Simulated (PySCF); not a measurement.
# C4H11ClSi2: runs on many settings, part 2 of 2

PySCF 2.14.0. Atoms count from 0.

### 5 Indirect couplings: PBE0/6-311G**

What the job is given:

```
{"job": {"kind": "j", "xc": "PBE0", "basis": "6-311G**", "scf": {"max_cycle": 78}}, "charge": 0, "multiplicity": 1}
C      1.529051    -1.196345     1.240597
C      1.628088    -0.597053     0.980112
C      1.727526     0.300733    -0.735722
Si     0.099281     1.168660    -1.268833
Si    -1.709739    -0.246375    -0.952626
C     -2.021532    -0.525225     0.918516
Cl    -2.112404     1.059754     1.736472
H      1.378762    -2.065389     0.619076
H      1.522637    -1.364259     2.304250
H      1.875025     0.855395     1.369391
H      1.850780    -0.621035    -1.306312
H      2.569260     0.951703    -0.974764
H      0.012408     2.437008    -0.534679
H      0.260854     1.519443    -2.689290
H     -1.568881    -1.607346    -1.497663
H     -2.971989     0.278470    -1.487771
H     -1.216853    -1.074533     1.401605
H     -2.960070    -1.033203     1.126471
```

Method: PBE0/6-311G** indirect spin-spin coupling, non-relativistic, gas phase.

The program printed:

```text
final grid: 139528 points
cycle   1  E = -1194.8427259112  dE =  2.858e+00  |g| = 1.602e+00  |ddm| = 4.034e+00
cycle   2  E = -1193.7630318710  dE =  1.080e+00  |g| = 2.493e+00  |ddm| = 1.373e+01
cycle   3  E = -1195.3091511309  dE = -1.546e+00  |g| = 3.346e-01  |ddm| = 1.404e+01
cycle   4  E = -1195.3060896651  dE =  3.061e-03  |g| = 3.431e-01  |ddm| = 1.958e+00
cycle   5  E = -1195.3430276844  dE = -3.694e-02  |g| = 4.371e-02  |ddm| = 1.349e+00
cycle   6  E = -1195.3435487693  dE = -5.211e-04  |g| = 9.054e-03  |ddm| = 1.593e-01
cycle   7  E = -1195.3435698383  dE = -2.107e-05  |g| = 2.848e-03  |ddm| = 6.319e-02
cycle   8  E = -1195.3435719312  dE = -2.093e-06  |g| = 1.015e-03  |ddm| = 1.484e-02
cycle   9  E = -1195.3435721774  dE = -2.461e-07  |g| = 2.458e-04  |ddm| = 1.662e-03
cycle  10  E = -1195.3435721938  dE = -1.645e-08  |g| = 7.627e-05  |ddm| = 1.283e-03
cycle  11  E = -1195.3435721955  dE = -1.658e-09  |g| = 1.954e-05  |ddm| = 4.762e-04
cycle  12  E = -1195.3435721956  dE = -9.800e-11  |g| = 5.819e-06  |ddm| = 8.553e-05
converged SCF energy = -1195.3435721956

Indirect spin-spin couplings (Hz)
  i      j    bonds     total        FC       PSO       DSO        SD
  0 C    1 C    1    154.641   153.916    -0.766     1.492         -
  0 C    2 C    2     50.689    51.437    -0.587    -0.161         -
  0 C    3 Si   3      0.661     0.690    -0.114     0.057     0.029
  0 C    4 Si   4      0.269     0.254     0.006    -0.001     0.009
  0 C    5 C    5      0.368     0.361    -0.047     0.053         -
  0 C    7 H    1    -17.013   -21.282     1.875     2.394         -
  0 C    8 H    1     -3.512    -7.767     1.914     2.342         -
  0 C    9 H    2    215.879   216.595     0.564    -1.280         -
  0 C   10 H    3     -1.123    -0.828    -0.029    -0.265         -
  0 C   11 H    3      5.236     5.469     0.477    -0.710         -
  0 C   13 H    4      7.543     7.705     0.235    -0.397         -
  0 C   15 H    5     -0.451    -0.306     0.126    -0.272         -
  0 C   16 H    6      0.448     0.196    -0.395     0.647         -
  0 C   17 H    6      0.193     0.172     0.080    -0.060         -
  1 C    2 C    1     -4.201    -6.540     2.015     0.324         -
  1 C    3 Si   2      0.412     0.160     0.189    -0.069     0.132
  1 C    4 Si   3     -0.176    -0.184     0.021    -0.031     0.019
  1 C    7 H    2      9.483    12.362    -0.930    -1.948         -
  1 C    8 H    2      6.165     8.988    -0.799    -2.024         -
  1 C    9 H    1      0.798    -2.097     1.298     1.597         -
  1 C   10 H    2      0.636     0.150    -0.036     0.522         -
  1 C   11 H    2     -0.543    -1.087     0.253     0.291         -
  1 C   12 H    3      0.428     0.254    -0.051     0.225         -
  1 C   13 H    3      1.749     1.817     0.053    -0.120         -
  2 C    3 Si   1    -43.281   -43.725     1.992    -0.086    -1.462
  2 C    4 Si   2     -3.330    -3.463     0.095    -0.003     0.041
  2 C    5 C    3     -0.184    -0.180    -0.013     0.008         -
  2 C    7 H    3    261.488   261.725    -0.274     0.037         -
  2 C    8 H    3    252.865   253.027     0.340    -0.502         -
  2 C    9 H    2   -215.357  -215.403    -0.381     0.427         -
  2 C   10 H    1    116.708   115.000     0.932     0.776         -
  2 C   11 H    1    156.508   155.364     0.454     0.690         -
  2 C   12 H    2      2.195     2.334    -0.024    -0.115         -
  2 C   13 H    2     -7.962    -7.860     0.032    -0.135         -
  2 C   14 H    3     -0.770    -0.741    -0.041     0.011         -
  2 C   15 H    3      5.523     5.729     0.102    -0.308         -
  2 C   17 H    4     -0.225    -0.150     0.138    -0.212         -
  3 Si   4 Si   1     78.141    76.855    -1.411     0.049     2.648
  3 Si   5 C    2     -0.566    -0.608    -0.001    -0.007     0.050
  3 Si   7 H    4     14.218    14.199    -0.042     0.044     0.017
  3 Si   8 H    4     13.760    13.740    -0.178     0.189     0.008
  3 Si   9 H    3    -13.535   -13.506     0.052    -0.098     0.016
  3 Si  10 H    2      5.974     5.754     0.291     0.043    -0.114
  3 Si  11 H    2      4.523     4.231     0.305     0.067    -0.080
  3 Si  12 H    1   -181.431  -181.695     0.562    -0.298    -0.000
  3 Si  13 H    1   -167.736  -167.932     0.431    -0.270     0.035
  3 Si  14 H    2     -7.892    -8.004     0.036     0.131    -0.056
  3 Si  15 H    2     -7.070    -7.133     0.014     0.112    -0.063
  3 Si  16 H    3     -0.159    -0.183    -0.004    -0.013     0.041
  3 Si  17 H    3     -5.317    -5.363    -0.149     0.229    -0.033
  4 Si   5 C    1    -38.788   -38.136     1.152    -0.115    -1.689
  4 Si   9 H    4      0.613     0.569    -0.016     0.036     0.024
  4 Si  10 H    3     -0.336    -0.364     0.046    -0.055     0.036
  4 Si  11 H    3     -9.368    -9.409    -0.137     0.213    -0.035
  4 Si  12 H    2     -6.433    -6.465     0.000     0.109    -0.077
  4 Si  13 H    2    -10.517   -10.565     0.035     0.095    -0.081
  4 Si  14 H    1   -157.322  -157.550     0.460    -0.296     0.065
  4 Si  15 H    1   -169.081  -169.362     0.549    -0.299     0.030
  4 Si  16 H    2      1.954     1.989     0.086     0.025    -0.146
  4 Si  17 H    2      3.030     2.970     0.085     0.067    -0.093
  5 C    7 H    6      0.212     0.141    -0.088     0.160         -
  5 C    9 H    5      0.195     0.156    -0.017     0.055         -
  5 C   11 H    4     -0.286    -0.234     0.138    -0.190         -
  5 C   12 H    3     -0.555    -0.532     0.001    -0.024         -
  5 C   13 H    3      5.207     5.382     0.120    -0.295         -
  5 C   14 H    2      7.386     7.388    -0.007     0.005         -
  5 C   15 H    2     -0.140    -0.055    -0.050    -0.036         -
  5 C   16 H    1    131.803   130.499     0.244     1.060         -
  5 C   17 H    1    137.513   136.310     0.219     0.984         -
  7 H    8 H    2   -457.475  -457.032     2.897    -3.340         -
  7 H    9 H    3    675.389   675.938     2.811    -3.360         -
  7 H   10 H    4     -9.431    -9.895    -1.305     1.770         -
  7 H   11 H    4    -20.185   -19.954     1.082    -1.313         -
  7 H   12 H    5     -0.865    -0.542     0.682    -1.005         -
  7 H   13 H    5     20.679    21.005     0.420    -0.746         -
  7 H   14 H    6      0.477     0.127    -0.761     1.111         -
  7 H   15 H    6     -1.817    -1.357     0.382    -0.842         -
  7 H   16 H    7      0.517    -0.012    -1.131     1.661         -
  8 H    9 H    3    692.829   693.017     0.593    -0.780         -
  8 H   10 H    4     -9.755    -9.468     1.721    -2.008         -
  8 H   11 H    4    -19.364   -19.117     1.458    -1.704         -
  8 H   12 H    5     -0.716    -0.578     0.549    -0.686         -
  8 H   13 H    5     19.772    20.182     0.884    -1.295         -
  8 H   15 H    6     -1.699    -1.294     0.622    -1.028         -
  8 H   16 H    7      0.503    -0.005    -1.135     1.643         -
  9 H   10 H    3     -1.862    -1.797     1.266    -1.332         -
  9 H   11 H    3     18.418    18.116    -0.417     0.719         -
  9 H   12 H    4      0.980     0.571    -0.702     1.110         -
  9 H   13 H    4    -21.495   -21.019     0.531    -1.006         -
  9 H   14 H    5      0.324     0.544     0.435    -0.656         -
  9 H   15 H    5      1.277     1.703     0.435    -0.861         -
  9 H   16 H    6      0.271     0.019    -0.329     0.581         -
 10 H   11 H    2    -13.047   -13.316     2.275    -2.006         -
 10 H   12 H    3      9.808    10.635     1.251    -2.077         -
 10 H   13 H    3      2.689     2.751     0.100    -0.162         -
 10 H   14 H    4      0.263    -0.026    -0.554     0.843         -
 10 H   15 H    4     -0.849    -0.296     0.467    -1.020         -
 11 H   12 H    3      1.300     1.305     0.115    -0.120         -
 11 H   13 H    3      1.931     1.934     0.037    -0.040         -
 11 H   14 H    4     -0.719    -0.458     0.640    -0.901         -
 11 H   15 H    4      2.107     2.635     0.705    -1.233         -
 11 H   17 H    5     -0.297     0.013     0.817    -1.126         -
 12 H   13 H    2     -2.711    -1.874     0.708    -1.545         -
 12 H   14 H    3      8.020     9.019     0.794    -1.794         -
 12 H   15 H    3     -1.221    -0.951     0.200    -0.469         -
 12 H   17 H    4     -0.659    -0.249     0.691    -1.100         -
 13 H   14 H    3     -1.405    -1.094     0.215    -0.526         -
 13 H   15 H    3     -1.033    -0.881     0.105    -0.257         -
 13 H   16 H    4     -0.922    -0.344     0.585    -1.163         -
 13 H   17 H    4      0.783     1.326     0.722    -1.265         -
 14 H   15 H    2     -3.583    -2.770     0.695    -1.509         -
 14 H   16 H    3      0.749     0.592     0.003     0.155         -
 14 H   17 H    3      0.160     0.100     0.207    -0.147         -
 15 H   16 H    3      7.674     8.422     1.281    -2.029         -
 15 H   17 H    3      2.840     2.652     0.013     0.175         -
 16 H   17 H    2    -12.742   -13.253     2.201    -1.691         -
```

Run time: 2.1 min. Hardware: 1 thread of Arm Neoverse N1, shared host; peak memory 0.96 GiB.

The run ended normally, but its values are not to be used for the molecule: one atom of the first bond was moved so that the bond is 0.5 times as long; the reference is near a triplet instability, so Fermi-contact and spin-dipole terms are unreliable.

### 6 NMR shieldings: PW91/6-311G**

Same as in step 5 but for these lines:

```diff
@@ -1,4 +1,4 @@
-{"job": {"kind": "j", "xc": "PBE0", "basis": "6-311G**", "scf": {"max_cycle": 78}}, "charge": 0, "multiplicity": 1}
+{"job": {"kind": "nmr", "xc": "PW91", "basis": "6-311G**", "pop": false, "scf": {"damp": 0.1}}, "charge": 0, "multiplicity": 1}
 C      1.529051    -1.196345     1.240597
-C      1.628088    -0.597053     0.980112
+C      1.727125     0.002239     0.719626
 C      1.727526     0.300733    -0.735722
```

Level: GIAO PW91/6-311G** NMR shielding, non-relativistic, gas phase.

The program printed:

```text
damping 0.10 in the first 6 cycles
final grid: 139528 points
cycle   1  E = -1198.0555972226  dE =  2.553e-01  |g| = 6.017e-01  |ddm| = 3.277e+00
cycle   2  E = -1198.0008683459  dE =  5.473e-02  |g| = 7.269e-01  |ddm| = 1.166e+00
cycle   3  E = -1197.8730520249  dE =  1.278e-01  |g| = 1.020e+00  |ddm| = 1.485e+00
cycle   4  E = -1197.4917035899  dE =  3.813e-01  |g| = 1.473e+00  |ddm| = 2.390e+00
cycle   5  E = -1195.8605657021  dE =  1.631e+00  |g| = 2.847e+00  |ddm| = 3.414e+00
cycle   6  E = -1171.7167130625  dE =  2.414e+01  |g| = 6.433e+00  |ddm| = 2.634e+01
cycle   7  E = -1053.0136643305  dE =  1.187e+02  |g| = 1.716e+01  |ddm| = 3.042e+01
cycle   8  E = -1158.4167712220  dE = -1.054e+02  |g| = 9.548e+00  |ddm| = 1.616e+01
cycle   9  E = -1185.1208787186  dE = -2.670e+01  |g| = 4.443e+00  |ddm| = 1.604e+01
cycle  10  E = -1196.4783828008  dE = -1.136e+01  |g| = 2.341e+00  |ddm| = 1.383e+01
cycle  11  E = -1197.4258211948  dE = -9.474e-01  |g| = 1.592e+00  |ddm| = 4.202e+00
cycle  12  E = -1198.0054732220  dE = -5.797e-01  |g| = 7.254e-01  |ddm| = 1.694e+00
cycle  13  E = -1198.0956740456  dE = -9.020e-02  |g| = 4.269e-01  |ddm| = 7.548e-01
cycle  14  E = -1198.1437840959  dE = -4.811e-02  |g| = 1.173e-01  |ddm| = 3.789e-01
cycle  15  E = -1198.1470562566  dE = -3.272e-03  |g| = 5.908e-02  |ddm| = 1.834e-01
cycle  16  E = -1198.1480210646  dE = -9.648e-04  |g| = 1.630e-02  |ddm| = 7.601e-02
cycle  17  E = -1198.1480954890  dE = -7.442e-05  |g| = 4.704e-03  |ddm| = 2.158e-02
cycle  18  E = -1198.1481006483  dE = -5.159e-06  |g| = 1.350e-03  |ddm| = 5.019e-03
cycle  19  E = -1198.1481011472  dE = -4.989e-07  |g| = 3.924e-04  |ddm| = 1.846e-03
cycle  20  E = -1198.1481011878  dE = -4.059e-08  |g| = 1.115e-04  |ddm| = 4.512e-04
cycle  21  E = -1198.1481011903  dE = -2.461e-09  |g| = 6.094e-05  |ddm| = 1.700e-04
cycle  22  E = -1198.1481011910  dE = -6.917e-10  |g| = 3.938e-05  |ddm| = 9.670e-05
cycle  23  E = -1198.1481011914  dE = -4.238e-10  |g| = 9.677e-06  |ddm| = 4.099e-05
converged SCF energy = -1198.1481011914

GIAO shielding tensors (ppm)
atom      isotropic    diamagn.    paramagn.     s11        s22        s33       span
  0 C       71.276     253.794    -182.518    -32.734     91.097    155.466    188.200
  1 C       41.196     255.261    -214.065    -76.681     42.393    157.874    234.555
  2 C      160.206     248.709     -88.503    143.201    153.680    183.737     40.536
  3 Si     417.206     881.237    -464.031    383.319    407.898    460.401     77.082
  4 Si     401.739     881.287    -479.549    351.527    403.129    450.559     99.031
  5 C      151.861     250.264     -98.403    129.876    136.459    189.248     59.372
  6 Cl     876.728    1146.535    -269.806    771.826    789.708   1068.651    296.825
  7 H       26.666      32.563      -5.897     22.643     27.017     30.339      7.696
  8 H       27.002      30.704      -3.702     23.615     26.977     30.414      6.800
  9 H       25.350      31.949      -6.599     22.243     26.174     27.632      5.389
 10 H       29.867      31.428      -1.561     27.107     28.605     33.889      6.782
 11 H       29.816      29.750       0.066     25.734     27.997     35.718      9.984
 12 H       27.398      29.686      -2.288     24.436     26.464     31.292      6.856
 13 H       27.774      29.130      -1.356     24.133     25.733     33.455      9.322
 14 H       27.419      30.283      -2.864     24.418     25.080     32.759      8.340
 15 H       27.719      29.266      -1.547     23.947     25.997     33.214      9.267
 16 H       28.532      31.786      -3.254     25.324     25.923     34.349      9.024
 17 H       28.730      29.819      -1.089     22.948     27.891     35.352     12.405
```

It took 1.8 min on 1 thread of Arm Neoverse N1, shared host; peak memory 0.8 GiB.

The references, computed at this level on geometries of the same kind, shield at (ppm): 1H TMS 32.05, 13C TMS 185.6, 29Si TMS 332.6. Their shielding less the atom's gives the shift. The references are single molecules in the gas phase. Atoms listed in one row are averaged.

| atoms | environment | σ (ppm) | δ (ppm) |
| --- | --- | --- | --- |
| C1 | alkene CH | 41.2 | 144.4 |
| C0 | terminal =CH2 carbon | 71.3 | 114.3 |
| C5 | sp3 CH2 bonded to Cl and Si | 151.9 | 33.7 |
| C2 | allylic sp3 CH2 bonded to Si | 160.2 | 25.4 |
| H9 | hydrogen on an alkene CH | 25.35 | 6.70 |
| H7 | hydrogen on a terminal =CH2 carbon | 26.67 | 5.38 |
| H8 | hydrogen on a terminal =CH2 carbon | 27.00 | 5.04 |
| H14, H15 | hydrogen on a silicon bonded to C, Si | 27.57 | 4.48 |
| H12, H13 | hydrogen on a silicon bonded to C, Si | 27.59 | 4.46 |
| H16, H17 | hydrogen on an sp3 CH2 bonded to Cl and Si | 28.63 | 3.41 |
| H10, H11 | hydrogen on an allylic sp3 CH2 bonded to Si | 29.84 | 2.20 |
| Si4 | silicon bonded to C, Si, 2 H | 401.7 | -69.1 |
| Si3 | silicon bonded to C, Si, 2 H | 417.2 | -84.6 |
| Cl6 | chlorine bonded to C | 877 | – |

### 7 Comparing the runs: electronic excitations

Excitations and ground-state properties, with basis size and wall time:

| run | lowest singlet (eV) | brightest (eV) | f | gap (eV) | α (Å³) | μ (D) | functions | time |
| --- | --- | --- | --- | --- | --- | --- | --- | --- |
| KT2/6-31G* | 5.13 | 6.65 | 0.038 | 5.08 | 14.75 | 1.83 | 132 | 54 s |
| PBE0/6-31G | 6.47 | 7.15 | 0.080 | 7.40 | 13.95 | 2.06 | 97 | 23 s |
| PBE0/pcSseg-1 in dichloromethane | 6.11 | 6.63 | 0.143 | 7.12 | 20.10 | 2.31 | 195 | 1.7 min |

### 8 Outcome

This closing draws on all 2 parts.

| quantity | value |
| --- | --- |
| lowest singlet (KT2/6-31G*) | 5.13 eV (242 nm), f = 0.000 |
| brightest single state of those computed | state 11, 6.65 eV, f = 0.038 |
| lowest triplet | 4.31 eV |
| 13C shifts against TMS (PW91/6-311G**) | 144.4, 114.3, 33.7, 25.4 ppm |
| 1H shifts against TMS (PW91/6-311G**, means over atoms taken as alike) | 6.70, 5.38, 5.04, 4.48, 4.46, 3.41, 2.20 ppm |
| 29Si shifts against TMS (PW91/6-311G**) | -69.1, -84.6 ppm |
| shieldings of Cl (PW91/6-311G**) | Cl6 876.7 ppm |
| range of the lowest singlet | 5.13 to 6.47 eV |
| property runs in this session | 5, of which 0 failed and 1 gave unsound results |

In words: Single values in the summary come from the first sound run of each kind (KT2/6-31G*; PW91/6-311G**), which need not be the best level. The first singlet state (HOMO→LUMO 0.89, HOMO→LUMO+1 0.11) lies at 5.13 eV and is dark; of the 12 states computed, the strongest absorption comes from state 11 at 6.65 eV. The lowest triplet lies 0.82 eV below the lowest singlet (triplets in Tamm-Dancoff, singlets in full TDDFT). At KT2/6-31G*, states above −ε(HOMO) (5.91 eV) lie where TDDFT describes them poorly and they hang on the basis; the brightest is among them. The lowest singlet moves an electron between orbitals on different atoms, a charge-transfer state, which KT2 without long-range exact exchange places too low; its energy and rank are unsure. The basis of KT2/6-31G* has no diffuse functions, so Rydberg states are missing and the high states are unreliable. At PW91/6-311G**: Shielding is most anisotropic at Cl6 (span 297 ppm, paramagnetic term -270 ppm). The lowest singlet runs from 5.13 eV (KT2/6-31G*) to 6.47 eV (PBE0/6-31G), while the orbital gap spans 5.08 to 7.40 eV. Some runs use the Tamm-Dancoff approximation and others full TDDFT, which shifts states apart from functional and basis. The lowest state need not be the same one in every run. The runs solved for a few states only, so the brightest column depends on that window.
